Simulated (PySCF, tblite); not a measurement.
**C3H12SSeSi2: geometry, infrared bands and NMR shifts**

Wanted: the infrared bands and NMR shifts of C3H12SSeSi2 (`CC[Se][SiH2]SC[SiH3]`), by calculation.

The runs use tblite 0.8.0 and PySCF 2.14.0, with density-fitted response routines of our own; the level of theory stands in each step. All values are computed, except where a source is named. Atoms count from 0, in the outputs and in this text.

### 1 The molecule as given

19 atoms, charge 0, multiplicity 1; geometry from: force field or distance geometry start.

Bonds of the start (Å): C0–C1 1.52, C1–Se2 1.95, Se2–Si3 2.30, Si3–S4 2.15, S4–C5 1.83, C5–Si6 1.86, C0–H7 1.11, C0–H8 1.11, C0–H9 1.12, C1–H10 1.11, C1–H11 1.11, Si3–H12 1.46, Si3–H13 1.46, C5–H14 1.11, C5–H15 1.11, Si6–H16 1.49, Si6–H17 1.47, Si6–H18 1.46.

### 2 Geometry optimisation with GFN2-xTB

The job: settings as JSON, then the geometry in Å.

```
{"job": {"kind": "relax", "xc": "GFN2-xTB", "basis": "xTB"}, "charge": 0, "multiplicity": 1}
C      3.893400    -0.571800    -0.566600
C      3.451700     0.679800     0.180100
Se     1.818200     0.193200     1.127300
Si     0.099300     0.875300    -0.233500
S     -1.796200     0.752100     0.778200
C     -2.893600    -0.218500    -0.321400
Si    -4.482400    -0.684600     0.525700
H      4.545900    -0.325400    -1.429000
H      3.019800    -1.161500    -0.904900
H      4.418600    -1.218700     0.175700
H      3.197700     1.515400    -0.500600
H      4.253600     0.961100     0.886600
H      0.406700     2.232000    -0.681700
H      0.071800     0.010900    -1.412400
H     -2.306900    -1.098100    -0.644900
H     -3.076300     0.435400    -1.197500
H     -4.745000     0.259000     1.643200
H     -4.320500    -2.055400     1.035900
H     -5.565600    -0.570900    -0.452500
```

Command:

```
$ OMP_NUM_THREADS=1 python probes_run.py task.json out
```

This one command runs all jobs of the session in turn.

The log of the run:

```text
step      E/eV     max force
  0    -610.78906    1.801
  1    -610.89458    0.825
  2    -610.93742    0.563
  3    -610.96341    0.397
  4    -610.98974    0.490
  5    -611.00953    0.364
  6    -611.02102    0.272
  7    -611.02814    0.243
  8    -611.03497    0.259
  9    -611.04185    0.262
 10    -611.04736    0.171
 11    -611.05091    0.175
 12    -611.05408    0.208
 13    -611.05870    0.302
 14    -611.06473    0.292
 15    -611.07030    0.160
 16    -611.07430    0.167
 17    -611.07791    0.188
 18    -611.08217    0.253
 19    -611.08743    0.220
 20    -611.09292    0.174
 21    -611.09768    0.195
 22    -611.10202    0.208
 23    -611.10653    0.173
 24    -611.11050    0.143
 25    -611.11337    0.101
 26    -611.11568    0.115
 27    -611.11846    0.174
 28    -611.12240    0.200
 29    -611.12729    0.189
 30    -611.13225    0.165
 31    -611.13647    0.163
 32    -611.14000    0.123
 33    -611.14290    0.137
 34    -611.14538    0.116
 35    -611.14804    0.158
 36    -611.15134    0.191
 37    -611.15498    0.178
 38    -611.15834    0.117
 39    -611.16115    0.103
 40    -611.16367    0.148
 41    -611.16807    0.189
 42    -611.17250    0.154
 43    -611.17614    0.147
 44    -611.17877    0.113
 45    -611.18166    0.142
 46    -611.18557    0.158
 47    -611.18952    0.215
 48    -611.19256    0.125
 49    -611.19507    0.110
 50    -611.19774    0.163
 51    -611.20061    0.169
 52    -611.20369    0.117
 53    -611.20576    0.093
 54    -611.20728    0.098
 55    -611.20864    0.086
 56    -611.20987    0.068
 57    -611.21077    0.065
 58    -611.21145    0.060
 59    -611.21209    0.057
 60    -611.21279    0.071
 61    -611.21349    0.061
 62    -611.21415    0.055
 63    -611.21475    0.062
 64    -611.21528    0.081
 65    -611.21573    0.051
 66    -611.21616    0.053
 67    -611.21658    0.043
 68    -611.21695    0.042
 69    -611.21725    0.039
 70    -611.21753    0.038
 71    -611.21781    0.040
 72    -611.21806    0.033
 73    -611.21823    0.028
 74    -611.21835    0.025
 75    -611.21846    0.021
 76    -611.21857    0.025
 77    -611.21865    0.022
 78    -611.21871    0.017
 79    -611.21876    0.019
 80    -611.21883    0.021
 81    -611.21894    0.028
 82    -611.21908    0.034
 83    -611.21925    0.035
 84    -611.21949    0.037
 85    -611.21987    0.053
 86    -611.22041    0.072
 87    -611.22095    0.066
 88    -611.22135    0.046
 89    -611.22163    0.041
 90    -611.22193    0.044
 91    -611.22229    0.051
 92    -611.22259    0.037
 93    -611.22272    0.020
 94    -611.22278    0.018
 95    -611.22283    0.026
 96    -611.22290    0.031
 97    -611.22297    0.025
 98    -611.22304    0.024
 99    -611.22309    0.014
100    -611.22314    0.020
101    -611.22320    0.020
102    -611.22326    0.021
103    -611.22332    0.021
104    -611.22337    0.019
105    -611.22345    0.024
106    -611.22356    0.023
107    -611.22369    0.027
108    -611.22385    0.028
109    -611.22403    0.029
110    -611.22420    0.029
111    -611.22432    0.024
112    -611.22442    0.018
113    -611.22449    0.020
114    -611.22455    0.021
115    -611.22459    0.019
116    -611.22463    0.017
117    -611.22465    0.017
118    -611.22468    0.016
119    -611.22471    0.014
120    -611.22474    0.014
121    -611.22478    0.021
122    -611.22483    0.029
123    -611.22489    0.030
124    -611.22494    0.024
125    -611.22497    0.016
126    -611.22501    0.016
127    -611.22505    0.017
128    -611.22510    0.018
129    -611.22514    0.021
130    -611.22518    0.021
131    -611.22523    0.022
132    -611.22530    0.024
133    -611.22536    0.022
134    -611.22541    0.021
135    -611.22546    0.020
136    -611.22552    0.020
137    -611.22557    0.018
138    -611.22563    0.021
139    -611.22568    0.029
140    -611.22576    0.031
141    -611.22588    0.034
142    -611.22605    0.042
143    -611.22625    0.055
144    -611.22648    0.067
145    -611.22672    0.070
146    -611.22696    0.058
147    -611.22714    0.040
148    -611.22724    0.029
149    -611.22729    0.029
150    -611.22732    0.022
151    -611.22734    0.013
152    -611.22736    0.008
```

Relaxation path: (not every step is listed)

```
step  energy from step 0 (eV)  largest force (eV/Å)
   0                   0.0000                1.8010
   1                  -0.1055                0.8246
   2                  -0.1484                0.5630
   3                  -0.1744                0.3972
   4                  -0.2007                0.4901
   5                  -0.2205                0.3639
   6                  -0.2320                0.2717
   7                  -0.2391                0.2428
   8                  -0.2459                0.2592
  21                  -0.3086                0.1949
  34                  -0.3563                0.1159
  47                  -0.4005                0.2154
  60                  -0.4237                0.0707
  73                  -0.4292                0.0279
  86                  -0.4314                0.0721
  99                  -0.4340                0.0141
 112                  -0.4354                0.0184
 125                  -0.4359                0.0157
 138                  -0.4366                0.0211
 147                  -0.4381                0.0404
 148                  -0.4382                0.0293
 149                  -0.4382                0.0291
 150                  -0.4383                0.0224
 151                  -0.4383                0.0127
 152                  -0.4383                0.0075
```

Distances of close pairs at the start and the end, largest changes first:

```csv
bond,before (Å),after (Å),change (Å)
C5–Si6,1.860,1.908,+0.048
Se2–Si3,2.296,2.255,-0.041
C1–Se2,1.950,1.979,+0.029
C0–H9,1.116,1.088,-0.028
Si6–H16,1.486,1.460,-0.026
Si3–S4,2.152,2.128,-0.024
C5–H15,1.108,1.088,-0.021
C0–H7,1.109,1.089,-0.020
```

The next job starts from the end point, and lists it.

### 3 Harmonic vibrations with GFN2-xTB

The job: settings as JSON, then the geometry in Å.

```
{"job": {"kind": "ir", "xc": "GFN2-xTB", "basis": "xTB"}, "charge": 0, "multiplicity": 1}
C      3.752932    -0.373926    -0.686168
C      3.327096     0.841244     0.111585
Se     1.951994     0.436382     1.475414
Si     0.237956     0.186392     0.031031
S     -1.566416     0.033368     1.149307
C     -2.723513    -0.106389    -0.254078
Si    -4.476684    -0.459740     0.409686
H      4.551975    -0.099412    -1.372913
H      2.922999    -0.772951    -1.264513
H      4.119678    -1.154093    -0.022702
H      2.917563     1.622287    -0.530005
H      4.168220     1.250836     0.672950
H      0.164695     1.344187    -0.863844
H      0.363360    -1.023178    -0.788052
H     -2.369879    -0.907295    -0.899284
H     -2.678453     0.826831    -0.810921
H     -4.865781     0.623701     1.307052
H     -4.449266    -1.744803     1.102715
H     -5.358279    -0.514191    -0.759558
```

The log of the run:

```text
mode    cm-1     km/mol
  1      21.1      0.98
  2      28.7      0.87
  3      49.3      0.24
  4      56.6      0.29
  5      70.6      0.72
  6     120.0      0.60
  7     128.3      0.01
  8     133.4      0.72
  9     187.9      1.33
 10     227.2      0.26
 11     270.3      0.58
 12     405.5     20.54
 13     448.0     41.14
 14     507.9     31.29
 15     522.6     31.92
 16     529.2      5.55
 17     553.9     80.49
 18     564.6     57.04
 19     684.0    837.16
 20     695.6     15.13
 21     734.1      0.52
 22     760.5     38.67
 23     764.1     77.81
 24     767.8    178.42
 25     780.7    488.32
 26     783.3    103.24
 27     795.2    208.36
 28     997.1      0.94
 29    1004.7      8.85
 30    1071.3      1.48
 31    1071.9     24.85
 32    1168.7      4.04
 33    1222.1      2.60
 34    1231.9     48.30
 35    1403.5     10.66
 36    1439.9      0.85
 37    1442.5      9.86
 38    1486.3      7.04
 39    1492.4      1.65
 40    2206.0    254.44
 41    2235.8    108.71
 42    2252.4    361.35
 43    2297.8    192.26
 44    2304.1    256.64
 45    2964.7     18.10
 46    2974.2     12.30
 47    2986.5     26.26
 48    2993.6      9.90
 49    3018.2     36.35
 50    3035.7     18.17
 51    3039.9     20.93
```

The strongest bands and the atoms that carry them (share of the mass-weighted mode):

| cm⁻¹ | km/mol | atoms |
| --- | --- | --- |
| 684 | 837.2 | H13 53 %, H12 35 % |
| 768 | 178.4 | H18 39 %, H16 33 % |
| 781 | 488.3 | H18 27 %, H17 21 %, H16 21 %, Si6 19 % |
| 795 | 208.4 | H12 38 %, H13 37 %, C5 13 % |
| 2206 | 254.4 | H13 65 %, H12 31 % |
| 2252 | 361.4 | H18 96 % |
| 2298 | 192.3 | H17 94 % |
| 2304 | 256.6 | H16 93 % |

### 4 Nuclear shieldings: PBE0/pcSseg-1

Same as in step 3 but for these lines:

```diff
@@ -1,2 +1,2 @@
-{"job": {"kind": "ir", "xc": "GFN2-xTB", "basis": "xTB"}, "charge": 0, "multiplicity": 1}
+{"job": {"kind": "nmr", "xc": "PBE0", "basis": "pcSseg-1"}, "charge": 0, "multiplicity": 1}
 C      3.752932    -0.373926    -0.686168
```

Level: GIAO PBE0/pcSseg-1 NMR shielding, non-relativistic, gas phase.

The log of the run:

```text
coarse grid: 71680 points
cycle   1  E = -3499.1382745879  dE = -6.739e-01  |g| = 7.234e-01  |ddm| = 3.996e+00
cycle   2  E = -3499.1428181861  dE = -4.544e-03  |g| = 4.779e-01  |ddm| = 8.093e-01
cycle   3  E = -3499.1750772404  dE = -3.226e-02  |g| = 1.337e-01  |ddm| = 5.327e-01
cycle   4  E = -3499.1795560287  dE = -4.479e-03  |g| = 3.693e-02  |ddm| = 1.766e-01
cycle   5  E = -3499.1799068644  dE = -3.508e-04  |g| = 9.300e-03  |ddm| = 4.445e-02
cycle   6  E = -3499.1799286475  dE = -2.178e-05  |g| = 1.455e-03  |ddm| = 1.026e-02
cycle   7  E = -3499.1799290876  dE = -4.401e-07  |g| = 5.190e-04  |ddm| = 2.141e-03
final grid: 146760 points
cycle   8  E = -3499.1799955225  dE =  9.655e-09  |g| = 7.160e-04  |ddm| = 2.042e-03
cycle   9  E = -3499.1799954092  dE =  1.134e-07  |g| = 9.947e-04  |ddm| = 1.904e-03
cycle  10  E = -3499.1799956515  dE = -2.423e-07  |g| = 5.054e-05  |ddm| = 1.090e-03
cycle  11  E = -3499.1799956521  dE = -6.476e-10  |g| = 1.034e-05  |ddm| = 5.811e-05
converged SCF energy = -3499.1799956521

GIAO shielding tensors (ppm)
atom      isotropic    diamagn.    paramagn.     s11        s22        s33       span
  0 C      165.559     247.007     -81.447    147.315    163.267    186.096     38.782
  1 C      158.265     249.456     -91.190    138.298    159.574    176.924     38.625
  2 Se    1959.230    3003.184   -1043.954   1533.011   1795.699   2548.979   1015.968
  3 Si     352.615     880.635    -528.020    312.573    324.276    420.997    108.424
  4 S      705.991    1061.343    -355.352    589.786    600.850    927.336    337.550
  5 C      177.095     257.854     -80.759    165.203    169.667    196.415     31.213
  6 Si     417.478     878.350    -460.873    389.134    401.975    461.323     72.189
  7 H       30.245      26.307       3.939     25.048     26.740     38.948     13.900
  8 H       30.296      30.661      -0.365     24.634     31.088     35.166     10.532
  9 H       30.254      29.043       1.211     25.898     28.683     36.181     10.282
 10 H       29.007      31.462      -2.455     22.748     28.097     36.176     13.428
 11 H       29.161      29.661      -0.500     22.040     27.707     37.736     15.696
 12 H       26.309      31.263      -4.953     21.919     26.189     30.820      8.901
 13 H       26.086      31.187      -5.101     20.921     26.789     30.547      9.626
 14 H       30.115      33.322      -3.207     23.651     29.775     36.920     13.269
 15 H       29.934      32.681      -2.747     23.383     29.139     37.281     13.898
 16 H       27.730      27.715       0.015     23.916     26.367     32.907      8.991
 17 H       27.729      27.704       0.025     23.901     26.417     32.868      8.967
 18 H       27.537      26.800       0.737     23.677     25.145     33.789     10.112
```

Run time: 87 s. Hardware: 1 thread of Arm Neoverse N1, shared host; peak memory 0.95 GiB.

The references, computed at this level on geometries of the same kind, shield at (ppm): 1H TMS 31.72, 13C TMS 186.9, 29Si TMS 349.2, 77Se Me2Se 1758, 33S CS2 504. Their shielding less the atom's gives the shift. The references are single molecules in the gas phase. Atoms listed in one row are averaged.

```
        atoms                                environment  σ (ppm)  δ (ppm)
           C1                       sp3 CH2 bonded to Se    158.3     28.7
           C0                              methyl carbon    165.6     21.4
           C5                 sp3 CH2 bonded to S and Si    177.1      9.8
     H12, H13      hydrogen on a silicon bonded to S, Se    26.20     5.52
H16, H17, H18          hydrogen on a silicon bonded to C    27.67     4.05
     H10, H11        hydrogen on an sp3 CH2 bonded to Se    29.08     2.63
     H14, H15  hydrogen on an sp3 CH2 bonded to S and Si    30.02     1.69
   H7, H8, H9                hydrogen on a methyl carbon    30.27     1.45
          Se2                   selenium bonded to C, Si     1959     -201
          Si3               silicon bonded to S, Se, 2 H    352.6     -3.5
          Si6                   silicon bonded to C, 3 H    417.5    -68.3
           S4                     sulfur bonded to C, Si      706     -202
```

The run also stored atomic charges by several schemes (e):

```
atoms  Mulliken    IAO  Hirshfeld  ESP fit
   C0     -0.26  -0.42      -0.12     0.07
   C1     -0.34  -0.35      -0.07    -0.15
  Se2     -0.34  -0.10      -0.04    -0.15
  Si3      0.62   0.56       0.25     0.04
   S4     -0.28  -0.17      -0.09    -0.14
   C5     -0.66  -0.62      -0.16    -0.50
  Si6      0.55   0.62       0.32     0.43
```

Mayer bond orders: C0–C1 1.02, C1–Se2 1.01, Se2–Si3 0.97, Si3–S4 0.96, S4–C5 0.99, C5–Si6 0.86.

### 5 What came out

| quantity | value |
| --- | --- |
| strongest single infrared mode (GFN2-xTB) | 684 cm⁻¹, 837 km/mol |
| zero-point energy (GFN2-xTB) | 84.2 kcal/mol |
| 13C shifts against TMS (PBE0/pcSseg-1) | 28.7, 21.4, 9.8 ppm |
| 1H shifts against TMS (PBE0/pcSseg-1, means over atoms taken as alike) | 5.52, 4.05, 2.63, 1.69, 1.45 ppm |
| 77Se shifts against Me2Se (PBE0/pcSseg-1) | -201 ppm |
| 29Si shifts against TMS (PBE0/pcSseg-1) | -3.5, -68.3 ppm |
| 33S shifts against CS2 (PBE0/pcSseg-1) | -202 ppm |

**Reading.** The optimisation took 152 steps and gained 0.438 eV; among the close pairs (by a distance rule), C5–Si6 changed most, from 1.860 to 1.908 Å. All 51 modes are real, so the xTB geometry is a minimum. The strongest single mode, at 684 cm⁻¹, moves mainly H13 and H12. GFN2-xTB is a fitted tight-binding method: band positions and strengths are rough. Its intensities can rank the bands wrongly. At PBE0/pcSseg-1: Shielding is most anisotropic at Se2 (span 1016 ppm, paramagnetic term -1044 ppm). Spin-orbit coupling is left out, which matters for shieldings and couplings at and beside the heavy atoms.
